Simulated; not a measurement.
# TiHg: one candidate structure, part 2 of 2

Where does TiHg go from the start given, wurtzite type (P6_3mc, No. 186)?

DFT PBE, scalar-relativistic, plane waves, PAW. Earlier steps stand in the parts before.

## 4. Relaxing cell and atoms

input.yaml

```yaml
crystal:
  lattice:
    - [4.6684939617, 0.0, 0.0]
    - [-2.3342469808, 4.0430343682, 0.0]
    - [0.0, 0.0, 5.4791988314]
  atoms:
    - { symbol: Ti, position: [0.3333333333, 0.6666666667, 0.75] }
    - { symbol: Ti, position: [0.6666666667, 0.3333333333, 0.25] }
    - { symbol: Hg, position: [0.3333333333, 0.6666666667, 0.25] }
    - { symbol: Hg, position: [0.6666666667, 0.3333333333, 0.75] }
basis:
  ecutwfc: 420
kpoints:
  mp_grid: { grid: [12, 12, 8] }
hamiltonian:
  xc: pbe
scf:
  occupations: { method: gaussian, width: 0.1 }
output:
  forces: true
  stress: true
  eigenvalues: true
relax:
  adjacent_minimum: "off"
  f_tol: 0.01
  max_steps: 80
  cell: { stress_tol: 0.05 }
```

The run is started by

```bash
$ dft run input.yaml --threads 1 --pin off --max-ram 2560MiB --backend cpu --events-out ev --progress --plain --runs-dir out
```

Log, cut to the lines that bear on the results:

```text
Warning: RAYON_NUM_THREADS=1 ignored (pool sized by the plan → 1); use --threads N
[...]
Pseudopotentials: kind: paw
Pseudopotential: Ti, paw, valence charge 12, recommended cutoff 420 eV (normal), Ti.paw
Pseudopotential: Hg, paw, valence charge 20, recommended cutoff 420 eV (normal), Hg.paw
Functional definition: PBE
[...]
Crystal: 4 atoms, lattice volume = 103.419 Å³
Basis set: ecut = 420 eV, 2005 PW (Γ), exchange–correlation on 64×64×80 points (8 copies of the dense FFT grid, shifted against one another)
Bands: 39, of which v1, the nominal top of the filled ones, is band 32 counted from 1 (31 counted from 0)
Symmetry: 24 space group operations
Space group: P63/mmc (ITA 194), of the structure as read, at distance tolerance 4.7e-5 Å
k-points: 95 of 1152
[...]
SCF iter   1: F=—  HF=-32623.231696 eV  |F-HF|=—  |Δ(HF+E_count)|=         —  Δρ=7.14e-3  dr2=3.50e-2  ethr=1.77e-3  ⟨swp⟩=5.0  Hψ=11877  notcnv=0
[...]
  atom   4  Hg     0.00000000    -0.00000000     0.00000000
[...]
--- Stress (GPa, compression-positive) ---
       -0.033236      -0.000000       0.000000
       -0.000000      -0.033236       0.000000
        0.000000       0.000000       0.002198
  P = ⅓ Tr σ = -0.0214 GPa (-0.214 kbar)
--- Band table (eV; the first three rows and the last of 95) ---
[...]
--- Relaxed structure (3 steps of the walk, 3 accepted, 1 SCFs on fresh bases) ---
  F+E_penalty+E_count = -32623.22664088 eV   max|allowed force component| = 3.701e-17 eV/Å   (the final SCF, on the basis selected at the relaxed cell)
  cell:  # Å, volume = 103.8590 Å³
    - [4.668833224696143, -2.8869518406627005e-11, 0.0]
    - [-2.334416612323069, 4.043328178634114, 0.0]
    - [0.0, 0.0, 5.501698975977525]
  atoms:
    - { symbol: Ti, position: [0.3333333333333333, 0.6666666666666665, 0.7500000000000001] }
    - { symbol: Ti, position: [0.6666666666666665, 0.33333333333333326, 0.25] }
    - { symbol: Hg, position: [0.3333333333333333, 0.6666666666666665, 0.25] }
    - { symbol: Hg, position: [0.6666666666666665, 0.33333333333333326, 0.7500000000000001] }
```

It took 1.8 min on 1 thread of Intel Xeon Platinum 8259CL at 2.50GHz (Skylake/Cascade Lake), shared host; peak memory 0.63 GiB.

Relaxation path:

| step | energy from step 1 (eV/cell) | largest force component (eV/Å) | pressure (GPa) | volume (Å³) |
| --- | --- | --- | --- | --- |
| 1 | 0.0000 | 0.0000 | 0.29 | 103.42 |
| 2 | -0.0005 | 0.0000 | -0.24 | 104.21 |
| 3 | -0.0008 | 0.0000 | -0.02 | 103.86 |
| 4 | -0.0009 | 0.0000 | -0.02 | 103.86 |

Step 1 is the start. Step 4 repeats the geometry before it on a plane-wave basis chosen anew for that cell, so its energy need not be comparable with the rows above.

|  | before | after | change |
| --- | --- | --- | --- |
| a (Å) | 4.668 | 4.669 | 0.0 % |
| b (Å) | 4.668 | 4.669 | 0.0 % |
| c (Å) | 5.479 | 5.502 | +0.4 % |
| volume (Å³/atom) | 25.85 | 25.96 | +0.4 % |
| shortest distance (Å) | 2.695 | 2.696 | 0.0 % |
| space group (0.01 Å) | P6_3/mmc | P6_3/mmc | same |

The run keeps the 24 symmetry operations of the start, so it could not have lowered the symmetry.

## 5. Results

What follows sums up all 2 parts. Changes of volume or cell count from the first structure of part 1.

Formation energies count from the elements, computed with the same settings in runs not shown here.

| quantity | value |
| --- | --- |
| cell | a = 4.669 Å, b = 4.669 Å, c = 5.502 Å, α = 90.00°, β = 90.00°, γ = 120.00° |
| space group | P6_3/mmc (No. 194) |
| volume | 25.96 Å³/atom |
| gap on the mesh | none (metal) |
| formation energy from the elements | +0.753 eV/atom |

What this shows: The structure ended in another space group than at the start: P6_3mc to P6_3/mmc. The formation energy of +0.75 eV/atom is positive, so the elements lie lower than this structure; another structure of the compound can lie lower. The runs treat Hg without spin-orbit coupling.
